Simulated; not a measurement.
**Ge2NH (singlet): wave-function methods side by side, cc-pVDZ**

One table from this session's results is given with a row withheld; the runs are named, their logs left out.

The runs use an electronic-structure code, Gaussian basis; cc-pVDZ, core rule «outside noble gas», up to 29 orbitals frozen.

Plan: UHF; CCSD(T) on RHF; CCSD(T) on UHF; BCCD(T) on RHF; CISD; CCSDT(Q) on RHF; CCSDT(Q) on UHF; CASSCF and MRCISD+Q, 8 electrons in 8 orbitals; CASSCF and NEVPT2, 8 electrons in 8 orbitals.

22 further runs of the same task are left out: 2 for a known fault of the program, 10 that didn't finish, 10 set aside as unsound or not needed. Runs told in other sessions of the task aren't counted.

**What is computed**

The geometry is a PBE0/def2-TZVP stationary point (not a proven minimum). No spin-orbit coupling is included. The filled d shell of Ge may be among the frozen orbitals whatever the setting's name suggests.

4 atoms, charge 0, spin multiplicity 1.

Atoms are counted from 1 here; the program's logs count them from 0.

Bond lengths: Ge1–N2 1.830 Å, N2–Ge3 1.830 Å, N2–H4 1.049 Å. Angles: Ge1–N2–Ge3 168.7°, Ge1–N2–H4 95.7°, Ge3–N2–H4 95.6°.

Set-up of the first run:

Contents of in.yaml:

```yaml
crystal:
  periodic: [false, false, false]
  atoms:
    - {symbol: Ge, position_ang: [-0.000028, -0.352334, 1.821429]}
    - {symbol: N, position_ang: [0.000727, -0.172227, 0.000023]}
    - {symbol: Ge, position_ang: [-0.000028, -0.352335, -1.821391]}
    - {symbol: H, position_ang: [-0.000672, 0.876896, -0.000060]}
basis:
  gaussian: {orbitals: cc-pVDZ}
magnetization: {spin_polarized: true, initial_magnetization: 0}
hamiltonian: {xc: hf}
output: {orbitals: {seedname: orbitals}}
```

Launch:

```console
$ dft run in.yaml --threads 1 --pin off --events-out ev --progress --plain --max-ram 2393MiB
```

Steps of the session up to this table: UHF; CCSD(T) on RHF; CCSD(T) on UHF; BCCD(T) on RHF; CISD; CCSDT(Q) on RHF; CCSDT(Q) on UHF; CASSCF and MRCISD+Q, 8 electrons in 8 orbitals; CASSCF and NEVPT2, 8 electrons in 8 orbitals.

One of the session's tables, all rows but one given; the rest of the session is left out.

| method | from RCCSDT(Q) (kJ/mol) |
| --- | --- |
| RHF | +1073.5 |
| UHF | +874.0 |
| RMP2 | +150.9 |
| UMP2 | +117.4 |
| RCCSD | +80.1 |
| UCCSD | +43.6 |
| RCCSD(T) | +8.3 |
| UCCSD(T) | +12.1 |
| BCCD(T) | +8.1 |
| RCCSDT | +10.0 |
| UCCSDT | ? |
| RCCSDT(Q) | 0 |
| UCCSDT(Q) | +3.4 |
| CASSCF frontier | +671.3 |
| MRCISD frontier | +80.9 |
| MRCISD+Q frontier | +10.5 |

**Question.** Estimate the row for UCCSDT.

**Answer.** from RCCSDT(Q) (kJ/mol): +8.0. In the column «from RCCSDT(Q) (kJ/mol)» it lies between UCCSDT(Q) (+3.4) and BCCD(T) (+8.1).

Not comparable, so not listed: CISD; CASSCF and NEVPT2, 8 electrons in 8 orbitals (they don't share determinant, frozen orbitals or solution with the rows shown, or repeat one).

To keep in mind: The determinant of CCSD(T) (⟨S²⟩ 1.01) is far from a pure spin state, so its energy mixes those of several spin states; high orders of coupled cluster remove much of that, low ones don't. The report flags that the cluster equations may have other roots. The determinant of CCSDT(Q) (⟨S²⟩ 1.01) is far from a pure spin state, so its energy mixes those of several spin states; high orders of coupled cluster remove much of that, low ones don't. The program flags RCCSD(T), UCCSD(T), BCCD(T), RCCSDT(Q) as in doubt, so the zero of the table is itself unsure. Warnings: restricted reference is unstable; spin contamination; coupled cluster took another determinant than the lowest; large T1 diagnostic. Restricted and unrestricted rows rest on different reference determinants; a gap between their highest levels can come from leftover correlation error, from unlike frozen cores or from another state. Warnings in the runs' records: large orbital response, passed over end.

Timing: 9 timed runs behind this (inputs of 4 atoms) took 11 s to 8.2 min of wall time each (median 56 s), on one thread of Arm Neoverse V1. Among them: BCCD(T)/cc-pVDZ, 52 s; CCSD(T)/cc-pVDZ (2 runs), 56 s to 1.7 min each; CCSDT(Q)/cc-pVDZ (2 runs), 2.4 to 8.2 min each. The times give a sense of scale, and aren't a controlled comparison. The hosts were shared with other jobs. The program was a development build.
